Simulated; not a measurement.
Runs of the program on MgB. It takes space group Pm-3m (No. 221, cubic). The conventional cell has a = 2.895 Å, b = 2.895 Å, c = 2.895 Å, α = 90.00°, β = 90.00°, γ = 90.00°. Around Mg (site symmetry m-3m) lie 8 B at 2.51 Å. B (site symmetry m-3m) has 8 Mg at 2.51 Å as nearest neighbours. The cell was built by a generator and needn't be a form met in nature.

```tsv
task	level	potentials or basis	cell	cutoff (eV)	target pressure (GPa)	gap on the mesh (eV)	pressure (GPa)	V0 of scaled cells (Å³/atom)	B0 (GPa)
equation of state	PBE	built-in PAW earlier set	as given	760	-	-	-	12.15	83
relaxation of cell and atoms	r2SCAN	built-in PAW	relaxed to 5 GPa	500	5	none	5.0	-	-
relaxation of cell and atoms	r2SCAN	built-in PAW	relaxed to 2 GPa	500	2	none	2.0	-	-
equation of state	PBE	JTH PAW	as given	900	-	-	-	12.17	(a)
equation of state	PBE	PseudoDojo stringent	as given	1143	-	-	-	12.18	83
equation of state	PBE	built-in PAW	as given	420	-	-	-	12.16	83
equation of state	PBE	SPMS NC	as given	789	-	-	-	12.18	83
relaxation of cell and atoms	r2SCAN	built-in PAW	relaxed to 20 GPa	500	20	none	20.0	-	-
relaxation of cell and atoms	r2SCAN	built-in PAW	relaxed to 10 GPa	500	10	none	10.0	-	-
relaxation of cell and atoms	r2SCAN	built-in PAW	relaxed to 30 GPa	500	30	none	30.0	-	-
equation of state	PBE	NC	as given	1143	-	-	-	12.16	83
relaxation of cell and atoms	r2SCAN	built-in PAW	relaxed	500	0	none	0.0	-	-
```

Alike in all rows: no spin polarisation; k mesh 9 × 9 × 9; smearing fermi-dirac 0.05 eV.

Question: Estimate the missing entries.

Answer: (a) 82.

Caveats: the plane-wave basis is chosen anew once the cell has moved, so the energies of steps on either side of that aren't comparable (some runs); the PAW data sets come from PBE, with cores solved anew for the run's functional, which leaves a small shift of forces and pressure (some runs); the volume moved by over 15 % (some runs).

A gap of «none» marks a metal or a gap under the smearing width.

Wall time of the runs with 2 atoms in the input: r2SCAN cell relaxation (6 runs), 4.2 to 5.8 s each; PBE equation of state (6 runs), 3.3 to 8.3 s each. They ran on 2 threads of Arm Neoverse V2. Each time covers all that its run computed. The hosts were shared, and the program was a development build.
